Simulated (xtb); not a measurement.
# CH5BO2Te (SMILES C[Te]B(O)O) at GFN2-xTB

Aim: a geometry optimisation of CH5BO2Te. 

The results are computed with xtb 6.7.1.

3 further runs of the same task are left out: 1 that didn't finish, 2 set aside as unsound or not needed.

**1. Starting point**

The species is CH5BO2Te (10 atoms), meant as a singlet with charge 0. As SMILES, `C[Te]B(O)O`. The shape is that of a PBE0-D4/def2-TZVP optimisation. This is one conformer, not always the lowest. The run starts from this shape.

Bond lengths: C1–Te2 2.142 Å, Te2–B3 2.177 Å, B3–O4 1.364 Å, B3–O5 1.356 Å, C1–H6 1.088 Å, C1–H7 1.086 Å, C1–H8 1.086 Å, O4–H9 0.958 Å, O5–H10 0.963 Å. Some angles: C1–Te2–B3 95.1°, Te2–B3–O4 123.1°, Te2–B3–O5 117.9°, O4–B3–O5 119.1°, Te2–C1–H6 107.1°, Te2–C1–H7 109.1°, Te2–C1–H8 109.1°, B3–O4–H9 115.2°, B3–O5–H10 111.8°, H6–C1–H7 110.5°.

**2. A geometry optimisation at GFN2-xTB**

The input, struc.xyz:

```xyz
10

C     -0.823000    -1.655400    -0.675800
Te    -1.557300     0.237400     0.007100
B      0.409400     1.067900     0.432400
O      0.595300     2.326900     0.922400
O      1.492700     0.286700     0.195200
H     -1.689500    -2.253300    -0.951400
H     -0.272000    -2.133600     0.129100
H     -0.181100    -1.497100    -1.537800
H     -0.206700     2.830500     1.068600
H      2.315100     0.738900     0.413100
```

Run with:

```bash
$ xtb -c 0 --opt vtight --gfn 2 -- struc.xyz > struc.out 2> xtb.err
```

Standard output:

```text
* xtb version 6.7.1
[...]
          :  # basis functions                  31          :
[...]
          :  # electrons                        30          :
[...]
          :  Hamiltonian                  GFN2-xTB          :
[...]
          :  net charge                          0          :
          :  unpaired electrons                  0          :
[...]
   *** convergence criteria satisfied after 16 iterations ***
[...]
   *** GEOMETRY OPTIMIZATION CONVERGED AFTER 10 ITERATIONS ***
[...]
   *** convergence criteria satisfied after 3 iterations ***
[...]
         ::                     SUMMARY                     ::
         :::::::::::::::::::::::::::::::::::::::::::::::::::::
         :: total energy             -17.221361304392 Eh    ::
         :: gradient norm              0.000103175301 Eh/a0 ::
         :: HOMO-LUMO gap              4.648299562219 eV    ::
         ::.................................................::
         :: SCC energy               -17.348580218359 Eh    ::
         :: -> isotropic ES            0.075369530381 Eh    ::
         :: -> anisotropic ES         -0.001824588131 Eh    ::
         :: -> anisotropic XC         -0.002283104797 Eh    ::
         :: -> dispersion             -0.005706155726 Eh    ::
         :: repulsion energy           0.127218913967 Eh    ::
         :: add. restraining           0.000000000000 Eh    ::
         :: total charge              -0.000000000000 e     ::
         :::::::::::::::::::::::::::::::::::::::::::::::::::::
[...]
        15        2.0000           -0.3424116              -9.3175 (HOMO)
        16                         -0.1715897              -4.6692 (LUMO)
[...]
     #   Z          covCN         q      C6AA      α(0)
     1   6 C        3.667    -0.118    23.043     6.883
     2  52 Te       1.850    -0.037   424.470    38.080
     3   5 B        2.523     0.420    16.757     7.090
     4   8 O        1.595    -0.490    22.722     6.433
     5   8 O        1.602    -0.462    22.121     6.348
     6   1 H        0.926     0.027     2.628     2.535
     7   1 H        0.926     0.031     2.579     2.511
     8   1 H        0.926     0.030     2.579     2.512
     9   1 H        0.806     0.296     0.734     1.346
    10   1 H        0.806     0.304     0.708     1.321
[...]
     #   Z sym  total        # sym  WBO       # sym  WBO       # sym  WBO
 ---------------------------------------------------------------------------
     1   6 C    3.990 --     6 H    1.003     8 H    1.000     7 H    1.000
                             2 Te   0.971
     2  52 Te   2.016 --     3 B    0.999     1 C    0.971
     3   5 B    3.407 --     5 O    1.213     4 O    1.168     2 Te   0.999
     4   8 O    2.137 --     3 B    1.168     9 H    0.894
     5   8 O    2.179 --     3 B    1.213    10 H    0.877
     6   1 H    0.999 --     1 C    1.003
     7   1 H    0.999 --     1 C    1.000
     8   1 H    0.999 --     1 C    1.000
     9   1 H    0.913 --     4 O    0.894
    10   1 H    0.907 --     5 O    0.877
 ---------------------------------------------------------------------------
[...]
molecular dipole:
                 x           y           z       tot (Debye)
 q only:       -0.091       0.482       0.179
   full:        0.690       0.498       0.228       2.239
molecular quadrupole (traceless):
[...]
          | TOTAL ENERGY              -17.221361304392 Eh   |
          | GRADIENT NORM               0.000103175301 Eh/α |
          | HOMO-LUMO GAP               4.648299562219 eV   |
           -------------------------------------------------
[...]
```

Standard error:

```text
normal termination of xtb
```

It also wrote xtbopt.xyz:

```text
10
 energy: -17.221361304392 gnorm: 0.000103175301 xtb: 6.7.1
C           -0.80207226191487       -1.65037627644390       -0.67248202992919
Te          -1.59958429507804        0.24244206097935        0.00507647219614
B            0.35892606051565        1.08425379432829        0.43562525144226
O            0.60082181487234        2.32781693673002        0.92260092780154
O            1.41097890008648        0.28078652712137        0.18846789609790
H           -1.62586336820796       -2.28828678646178       -0.96074933664669
H           -0.23997024302401       -2.11569129662477        0.12470099035681
H           -0.14996089982645       -1.48917352264613       -1.51909464652573
H           -0.14221879007310        2.90027615806372        1.09895963297441
H            2.27184308264998        0.65685240495384        0.37979484223254
```

Run time: 0.1 s. Hardware: 1 thread of Intel Xeon at 2.70GHz, shared host.

Step by step:

```
step  energy from the first frame kept (eV)
   0                                 0.0000
   1                                -0.0145
   2                                -0.0233
   3                                -0.0260
   4                                -0.0278
   5                                -0.0283
   6                                -0.0284
   7                                -0.0284
   8                                -0.0284
   9                                -0.0284
```

After the run. Bond lengths: C1–Te2 2.163 Å, Te2–B3 2.175 Å, B3–O4 1.357 Å, B3–O5 1.347 Å, C1–H6 1.081 Å, C1–H7 1.081 Å, C1–H8 1.081 Å, O4–H9 0.954 Å, O5–H10 0.959 Å. Some angles: C1–Te2–B3 93.9°, Te2–B3–O4 125.9°, Te2–B3–O5 115.9°, O4–B3–O5 118.2°, Te2–C1–H6 108.6°, Te2–C1–H7 109.7°, Te2–C1–H8 109.7°, B3–O4–H9 118.5°, B3–O5–H10 115.5°, H6–C1–H7 109.8°.

**3. Results**

At GFN2-xTB:

| quantity | value |
| --- | --- |
| total energy at the end | -17.22136 Eh |
| dipole moment | 2.24 D |
| HOMO energy | -9.32 eV |
| LUMO energy | -4.67 eV |
| HOMO–LUMO gap | 4.65 eV |
| dispersion energy | -14.98 kJ/mol |
| mean polarisability (D4 model) | 75.1 bohr³ |

In words: At the final geometry: Bond lengths: C1–Te2 2.163 Å, Te2–B3 2.175 Å, B3–O4 1.357 Å, B3–O5 1.347 Å, C1–H6 1.081 Å, C1–H7 1.081 Å, C1–H8 1.081 Å, O4–H9 0.954 Å, O5–H10 0.959 Å. Some angles: C1–Te2–B3 93.9°, Te2–B3–O4 125.9°, Te2–B3–O5 115.9°, O4–B3–O5 118.2°, Te2–C1–H6 108.6°, Te2–C1–H7 109.7°, Te2–C1–H8 109.7°, B3–O4–H9 118.5°, B3–O5–H10 115.5°, H6–C1–H7 109.8°. The optimisation took 10 steps and changed the energy by -0.028 eV.
